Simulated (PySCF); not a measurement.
# C2H11NSi3: runs on many settings, part 3 of 3

PySCF 2.14.0. Atoms count from 0. The steps go on from the part before.

## 6. Spin-spin couplings: B97-D/STO-3G

What the job is given:

```
{"job": {"kind": "j", "xc": "B97-D", "basis": "STO-3G", "grid": 0, "scf": {"max_cycle": 56}}, "charge": 0, "multiplicity": 1}
Si     2.315700    -0.608279     0.878245
N      1.639623     0.587296    -0.172215
Si    -0.024764     0.833590    -0.595319
C     -0.987145    -0.807055    -0.820521
Si    -2.010797    -0.494185     0.767606
C     -1.157010     1.215246     0.905904
H      2.292267    -1.931088     0.241475
H      1.545899    -0.650268     2.122387
H      3.698522    -0.188216     1.115128
H      2.293534     1.216654    -0.602606
H     -0.018168     1.794157    -1.703757
H     -0.371681    -1.701833    -0.800938
H     -1.582380    -0.856022    -1.728389
H     -1.712035    -1.411964     1.871244
H     -3.463034    -0.439130     0.562319
H     -1.829304     2.056070     0.756920
H     -0.636225     1.397056     1.842071
```

Level: B97-D/STO-3G indirect spin-spin coupling, non-relativistic, gas phase.

The program printed:

```text
final grid: 14928 points
cycle   1  E = -994.2263489832  dE = -1.378e-02  |g| = 7.255e-01  |ddm| = 4.886e+00
cycle   2  E = -994.0186880613  dE =  2.077e-01  |g| = 1.112e+00  |ddm| = 2.577e+00
cycle   3  E = -994.3945637695  dE = -3.759e-01  |g| = 9.942e-02  |ddm| = 1.633e+00
cycle   4  E = -994.3974801172  dE = -2.916e-03  |g| = 4.495e-02  |ddm| = 2.273e-01
cycle   5  E = -994.3980910694  dE = -6.110e-04  |g| = 7.986e-03  |ddm| = 6.968e-02
cycle   6  E = -994.3981166492  dE = -2.558e-05  |g| = 1.027e-03  |ddm| = 1.480e-02
cycle   7  E = -994.3981170792  dE = -4.300e-07  |g| = 1.877e-04  |ddm| = 2.015e-03
cycle   8  E = -994.3981170895  dE = -1.032e-08  |g| = 7.965e-05  |ddm| = 3.826e-04
cycle   9  E = -994.3981170915  dE = -1.980e-09  |g| = 1.330e-05  |ddm| = 1.326e-04
cycle  10  E = -994.3981170916  dE = -6.889e-11  |g| = 1.513e-06  |ddm| = 2.729e-05
converged SCF energy = -994.3981170916

Indirect spin-spin couplings (Hz)
  i      j    bonds     total        FC       PSO       DSO        SD
  0 Si   1 N    1     12.740    14.880    -2.449     0.047     0.262
  0 Si   2 Si   2     -0.228    -0.278     0.122    -0.012    -0.060
  0 Si   3 C    3      0.124     0.112     0.013    -0.011     0.009
  0 Si   5 C    3      0.262     0.252     0.003     0.001     0.006
  0 Si   6 H    1   -174.851  -175.215     0.953    -0.287    -0.301
  0 Si   7 H    1   -175.554  -175.928     0.964    -0.307    -0.283
  0 Si   8 H    1   -171.662  -172.087     0.935    -0.269    -0.241
  0 Si   9 H    2      2.558     1.077     1.118     0.287     0.077
  0 Si  10 H    3     -4.564    -4.780    -0.011     0.282    -0.055
  0 Si  12 H    4      0.233     0.050    -0.005     0.174     0.015
  0 Si  14 H    5      0.173    -0.012    -0.007     0.184     0.008
  0 Si  15 H    4      0.174    -0.021    -0.010     0.194     0.011
  1 N    2 Si   1      8.839    11.472    -2.888     0.058     0.196
  1 N    3 C    2     -0.832    -0.763    -0.038    -0.002    -0.029
  1 N    4 Si   3      0.454     0.457    -0.015    -0.010     0.021
  1 N    5 C    2     -0.939    -0.830    -0.044    -0.001    -0.065
  1 N    6 H    2     -1.398    -1.396    -0.086     0.075     0.009
  1 N    7 H    2     -1.724    -1.747    -0.047     0.059     0.011
  1 N    8 H    2      0.821     0.707     0.029     0.048     0.037
  1 N    9 H    1    -38.326   -36.986    -0.709    -0.631     0.001
  1 N   10 H    2     -0.453    -0.608     0.082     0.032     0.041
  1 N   11 H    3     -0.516    -0.443    -0.024    -0.065     0.016
  1 N   12 H    3     -0.936    -1.001    -0.028     0.115    -0.022
  1 N   13 H    4     -0.239    -0.251    -0.024     0.030     0.007
  1 N   15 H    3     -0.827    -0.900    -0.027     0.116    -0.016
  1 N   16 H    3     -0.435    -0.362    -0.013    -0.062     0.003
  2 Si   3 C    1    -37.763   -37.115     0.671    -0.122    -1.197
  2 Si   4 Si   2    -10.694   -10.750    -0.097     0.018     0.135
  2 Si   5 C    1    -37.548   -36.933     0.651    -0.121    -1.145
  2 Si   6 H    3      0.706     0.553     0.072     0.063     0.019
  2 Si   7 H    3      0.373     0.275     0.089    -0.016     0.024
  2 Si   8 H    3     -4.684    -4.887     0.002     0.255    -0.053
  2 Si   9 H    2      3.002     1.285     1.398     0.197     0.123
  2 Si  10 H    1   -170.254  -170.666     1.125    -0.442    -0.271
  2 Si  11 H    2      7.219     7.368    -0.074     0.028    -0.103
  2 Si  12 H    2      6.504     6.648    -0.059     0.040    -0.124
  2 Si  13 H    3     -3.630    -3.858     0.011     0.175     0.042
  2 Si  14 H    3     -5.576    -5.831    -0.002     0.216     0.042
  2 Si  15 H    2      6.395     6.532    -0.059     0.041    -0.119
  2 Si  16 H    2      7.284     7.438    -0.081     0.036    -0.109
  3 C    4 Si   1    -37.753   -37.018     0.657    -0.102    -1.290
  3 C    5 C    2     10.287    10.476    -0.223     0.033         -
  3 C    6 H    4      0.413     0.257    -0.027     0.183         -
  3 C    7 H    4      0.618     0.553     0.004     0.060         -
  3 C    8 H    4     -0.310    -0.077     0.030    -0.263         -
  3 C    9 H    3      0.823     1.151     0.070    -0.397         -
  3 C   10 H    2     -0.095     0.060     0.077    -0.232         -
  3 C   11 H    1     93.546    92.861    -0.370     1.055         -
  3 C   12 H    1     93.388    92.731    -0.359     1.016         -
  3 C   13 H    2     -1.107    -0.985     0.070    -0.192         -
  3 C   14 H    2     -1.195    -1.060     0.075    -0.210         -
  3 C   15 H    3      1.767     2.008     0.001    -0.241         -
  3 C   16 H    3      3.015     3.306     0.009    -0.301         -
  4 Si   5 C    1    -37.645   -36.969     0.708    -0.101    -1.282
  4 Si   9 H    4      0.527     0.221    -0.021     0.294     0.032
  4 Si  10 H    3     -5.206    -5.532     0.017     0.261     0.049
  4 Si  11 H    2      6.992     7.042    -0.001     0.083    -0.132
  4 Si  12 H    2      7.035     7.046    -0.008     0.094    -0.097
  4 Si  13 H    1   -167.733  -168.324     1.192    -0.318    -0.283
  4 Si  14 H    1   -166.465  -167.071     1.189    -0.303    -0.281
  4 Si  15 H    2      7.068     7.063     0.002     0.094    -0.092
  4 Si  16 H    2      7.030     7.069     0.006     0.090    -0.135
  5 C    6 H    4      0.680     0.812     0.028    -0.159         -
  5 C    7 H    4      0.454     0.239    -0.020     0.235         -
  5 C    8 H    4     -0.258    -0.091     0.023    -0.190         -
  5 C    9 H    3     -0.374    -0.128     0.068    -0.314         -
  5 C   10 H    2      2.146     2.294     0.076    -0.224         -
  5 C   11 H    3      2.911     3.198     0.009    -0.297         -
  5 C   12 H    3      1.785     2.027     0.002    -0.244         -
  5 C   13 H    2     -1.128    -1.002     0.069    -0.195         -
  5 C   14 H    2     -1.314    -1.175     0.073    -0.211         -
  5 C   15 H    1     92.612    91.968    -0.366     1.009         -
  5 C   16 H    1     93.952    93.292    -0.376     1.035         -
  6 H    7 H    2     12.970    14.681     0.060    -1.771         -
  6 H    8 H    2      2.527     4.399     0.087    -1.959         -
  6 H    9 H    3     -1.149     0.507     0.209    -1.866         -
  6 H   10 H    4     -1.506    -0.531     0.087    -1.062         -
  6 H   11 H    5      1.802     0.042    -0.252     2.013         -
  6 H   12 H    5     -0.355    -0.077     0.079    -0.357         -
  6 H   13 H    6      0.265    -0.027    -0.045     0.338         -
  6 H   14 H    6     -0.706    -0.019     0.078    -0.764         -
  6 H   15 H    5     -1.055    -0.079     0.155    -1.132         -
  6 H   16 H    5     -0.754    -0.161     0.052    -0.645         -
  7 H    8 H    2     -3.947    -1.996     0.083    -2.033         -
  7 H    9 H    3      2.852     5.077     0.228    -2.453         -
  7 H   10 H    4     -1.730    -0.458     0.119    -1.392         -
  7 H   11 H    5      0.309    -0.094    -0.088     0.491         -
  7 H   12 H    5     -0.763     0.037     0.153    -0.953         -
  7 H   13 H    6      1.288     0.045    -0.146     1.389         -
  7 H   14 H    6     -0.708    -0.025     0.066    -0.749         -
  7 H   15 H    5     -0.568    -0.099     0.122    -0.591         -
  7 H   16 H    5      1.709     0.133    -0.235     1.811         -
  8 H    9 H    3      3.023     2.618    -0.100     0.505         -
  8 H   10 H    4      0.418     1.348     0.101    -1.031         -
  8 H   11 H    5     -0.995    -0.150     0.053    -0.898         -
  8 H   12 H    5     -1.018     0.002     0.138    -1.157         -
  8 H   13 H    6     -0.596     0.005     0.048    -0.650         -
  8 H   14 H    6     -0.851     0.064     0.098    -1.014         -
  8 H   15 H    5     -0.842     0.004     0.120    -0.966         -
  8 H   16 H    5     -0.278     0.063     0.004    -0.346         -
  9 H   10 H    3      2.152     1.635    -0.156     0.674         -
  9 H   11 H    4     -1.259    -0.162     0.135    -1.232         -
  9 H   12 H    4     -0.860     0.376     0.179    -1.414         -
  9 H   13 H    5     -0.987     0.118     0.149    -1.253         -
  9 H   14 H    5     -1.189     0.042     0.160    -1.391         -
  9 H   15 H    4     -0.809     0.223     0.153    -1.185         -
  9 H   16 H    4     -0.717    -0.012     0.080    -0.786         -
 10 H   11 H    3      0.485     1.903     0.182    -1.600         -
 10 H   12 H    3      1.617     1.633    -0.037     0.021         -
 10 H   14 H    4      2.822     3.624     0.085    -0.886         -
 10 H   15 H    3      1.126     1.120    -0.038     0.044         -
 10 H   16 H    3      0.346     1.744     0.185    -1.584         -
 11 H   12 H    2    -14.568   -13.482     0.619    -1.704         -
 11 H   13 H    3      2.756     2.620    -0.066     0.201         -
 11 H   14 H    3      1.409     2.863     0.187    -1.641         -
 11 H   15 H    4     -2.299    -0.708     0.279    -1.871         -
 11 H   16 H    4      0.454     1.453     0.171    -1.170         -
 12 H   13 H    3      2.464     4.085     0.207    -1.829         -
 12 H   14 H    3      2.717     2.660    -0.048     0.105         -
 12 H   15 H    4      0.292     0.982     0.109    -0.800         -
 12 H   16 H    4     -2.306    -0.708     0.282    -1.880         -
 13 H   14 H    2      2.481     4.247     0.066    -1.832         -
 13 H   15 H    3      2.510     4.136     0.207    -1.834         -
 13 H   16 H    3      2.715     2.604    -0.059     0.170         -
 14 H   15 H    3      2.740     2.680    -0.049     0.109         -
 14 H   16 H    3      1.380     2.840     0.189    -1.648         -
 15 H   16 H    2    -14.620   -13.513     0.622    -1.729         -
```

It took 10 s on 1 thread of Intel Xeon Platinum 8488C, shared host; peak memory 0.54 GiB.

It converged, yet the result is unsound: grid level 0 is too coarse; the basis STO-3G is minimal. Its HOMO lies at -1.88 eV, against -7.12 eV in step 5 (PBE0/pcSseg-1), a different level, so the two don't compare directly.

## 7. What came out

What follows sums up all 3 parts.

| quantity | value |
| --- | --- |
| lowest singlet (KT3/def2-SVPD) | 5.20 eV (238 nm), f = 0.008 |
| brightest single state of those computed | state 2, 5.54 eV, f = 0.085 |
| lowest triplet | 4.98 eV |
| ¹³C shifts against TMS (KT2/cc-pVDZ, means over atoms taken as alike) | 7.9 ppm |
| ¹H shifts against TMS (KT2/cc-pVDZ, means over atoms taken as alike) | 5.85, 5.03, 4.90, 4.81, 1.17, 1.16, 0.44 ppm |
| ²⁹Si shifts against TMS (KT2/cc-pVDZ) | 4.0, -42.9, -54.1 ppm |
| ¹⁵N shifts against NH3 (KT2/cc-pVDZ) | 16.3 ppm |
| largest coupling of the table (PBE0/pcSseg-1) | ¹J(Si,H) Si2–H10, -216.8 Hz |
| property runs in this session | 5, of which 1 failed and 1 gave unsound results |

In words: Single values in the summary come from the first sound run of each kind (KT3/def2-SVPD; KT2/cc-pVDZ; PBE0/pcSseg-1), which need not be the best level. The lowest singlet, at 5.20 eV, is HOMO→LUMO 0.99 and is weak; of the 3 states computed, the strongest absorption comes from state 2 at 5.54 eV. The lowest triplet lies 0.22 eV below the lowest singlet. At KT2/cc-pVDZ: Shielding is most anisotropic at Si0 (span 98 ppm, paramagnetic term -411 ppm). Of the pairs tabulated at PBE0/pcSseg-1, Si2–H10 couples most strongly (-216.8 Hz; Fermi contact -217.1 Hz). Couplings across rotatable bonds belong to this one conformer; where others are populated, the observed values are averages. Couplings from bases without tight functions are rough.
